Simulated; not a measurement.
# KC (element-swapped structure): how the settings move a single-point run

Aim: see which settings change the result for KC (element-swapped structure), by how much, and at what cost.

Method: reference: DFT r2SCAN, plane waves, PAW, scalar-relativistic, no spin polarisation.

1 further run of the same task is left out (it didn't finish).

## (1) The system as given

Symmetry: Fm-3m, No. 225, cubic system. The conventional cell has a = 5.908 Å, b = 5.908 Å, c = 5.908 Å, α = 90.00°, β = 90.00°, γ = 90.00°. K (site symmetry m-3m) is surrounded by 6 C at 2.95 Å. C (site symmetry m-3m) has 6 K at 2.95 Å as nearest neighbours.

Coordinates:

```cif
data_structure
_symmetry_space_group_name_H-M 'Fm-3m'
_symmetry_Int_Tables_number 225
_cell_length_a 5.9075
_cell_length_b 5.9075
_cell_length_c 5.9075
_cell_angle_alpha 90.000
_cell_angle_beta 90.000
_cell_angle_gamma 90.000
_cell_volume 206.17
loop_
_atom_site_label
_atom_site_type_symbol
_atom_site_symmetry_multiplicity
_atom_site_Wyckoff_symbol
_atom_site_fract_x
_atom_site_fract_y
_atom_site_fract_z
_atom_site_occupancy
K1 K 4 a 0.00000 0.00000 0.00000 1
C1 C 4 b 0.50000 0.00000 0.00000 1
```

## (2) Reference

input.yaml

```yaml
crystal:
  lattice:
    - [0.0, 2.953763, 2.953763]
    - [2.953763, 0.0, 2.953763]
    - [2.953763, 2.953763, 0.0]
  atoms:
    - { symbol: K, position: [0.0, 0.0, 0.0] }
    - { symbol: C, position: [0.5, 0.5, 0.5] }
  symmetry: { tolerance: 0.0003 }
kpoints:
  mp_grid: { grid: [5, 5, 5], shift: [0, 0, 0] }
magnetization:
  spin_polarized: false
scf:
  occupations: { method: fermi_dirac }
hamiltonian:
  pseudopotentials: { kind: paw }
  xc: r2scan
basis:
  ecutwfc: 500
output:
  forces: true
  stress: true
  eigenvalues: true
```

Command:

```sh
$ dft run input.yaml --threads 1 --pin off --max-ram 2560MiB --backend cpu --events-out ev --progress --plain --runs-dir out
```

## (3) Changed: symmetry.detect false, eigensolver.kind davidson, pseudopotentials.source jth, tolerance left out

input.yaml: that of step 2 with these lines changed.

```diff
@@ -8,3 +8,3 @@
     - { symbol: C, position: [0.5, 0.5, 0.5] }
-  symmetry: { tolerance: 0.0003 }
+  symmetry: { detect: false }
 kpoints:
@@ -15,4 +15,5 @@
   occupations: { method: fermi_dirac }
+  eigensolver: { kind: davidson }
 hamiltonian:
-  pseudopotentials: { kind: paw }
+  pseudopotentials: { kind: paw, source: jth }
   xc: r2scan
```

## (4) Changing settings: occupations.method cold, occupations.width 0.025

input.yaml: that of step 2 with these lines changed.

```diff
@@ -14,3 +14,3 @@
 scf:
-  occupations: { method: fermi_dirac }
+  occupations: { method: cold, width: 0.025 }
 hamiltonian:
```

## (5) Changing settings: mixing.algorithm broyden, mixing.beta 0.2, preconditioner resta

input.yaml: that of step 2 with these lines changed.

```diff
@@ -15,2 +15,3 @@
   occupations: { method: fermi_dirac }
+  mixing: { algorithm: broyden, beta: 0.2, preconditioner: resta }
 hamiltonian:
```

What does the calculation give? Wanted: for each run, ending; energy change; pressure; gap; force.

**Answer**, as computed:

| run | ending | energy change | pressure (GPa) | gap (eV) | force (eV/Å) | cycles | time |
| --- | --- | --- | --- | --- | --- | --- | --- |
| reference | converged | 0 | 0.5 | 0.00 | 0.00 | 6 | 1.6 s |
| 1: symmetry.detect false, eigensolver.kind davidson, pseudopotentials.source jth, tolerance left out | converged | not comparable | 0.6 | 0.00 | 0.00 | 9 | 20 s |
| 2: occupations.method cold, occupations.width 0.025 | converged | +6.5 meV/atom (σ→0) | 0.7 | 0.00 | 0.00 | 6 | 1.7 s |
| 3: mixing.algorithm broyden, mixing.beta 0.2, preconditioner resta | converged | 0.0 meV/atom | 0.5 | 0.00 | 0.00 | 7 | 1.7 s |

Residual by cycle in the longest SCF loop of each run; runs are numbered as in the table. The quantity is the density residual dr2, in eV.

| cycle | reference | run 1 | run 2 | run 3 |
| --- | --- | --- | --- | --- |
| 1 | 0.00437 | 0.379 | 0.00956 | 0.00437 |
| 2 | 0.00101 | 0.103 | 4.7e-4 | 0.00215 |
| 3 | 6.7e-5 | 0.0104 | 1.0e-4 | 4.8e-4 |
| 4 | 7.1e-6 | 9.7e-4 | 2.2e-6 | 1.1e-4 |
| 5 | 9.5e-7 | 2.1e-4 | 2.3e-8 | 1.5e-5 |
| 6 | 2.5e-8 | 4.8e-6 | 1.2e-9 | 2.6e-6 |
| 7 | - | 4.6e-7 | - | 3.9e-8 |
| 8 | - | 1.2e-7 | - | - |
| 9 | - | 2.5e-9 | - | - |

**Reading.** Run 1 ran under the cutoff that the potentials recommend, as the log warns, so basis error is mixed into its values, and swamps them where the cutoff is far short. Of the variants the dearest is «symmetry.detect false, eigensolver.kind davidson, pseudopotentials.source jth, tolerance left out» (20 s), the cheapest «mixing.algorithm broyden, mixing.beta 0.2, preconditioner resta» (1.7 s), on a shared host.

The reference is no final answer either: it is run without spin, though an odd electron count or open d shells could carry moments; its mesh is coarse for a cell with so small a gap or none; the structure is made up and not relaxed.

Cost: 4 of the runs behind this (inputs of 2 atoms) needed 1.6 to 20 s of wall time each, on one thread of Arm Neoverse V2. The machines were shared with other jobs. The program was a development build.
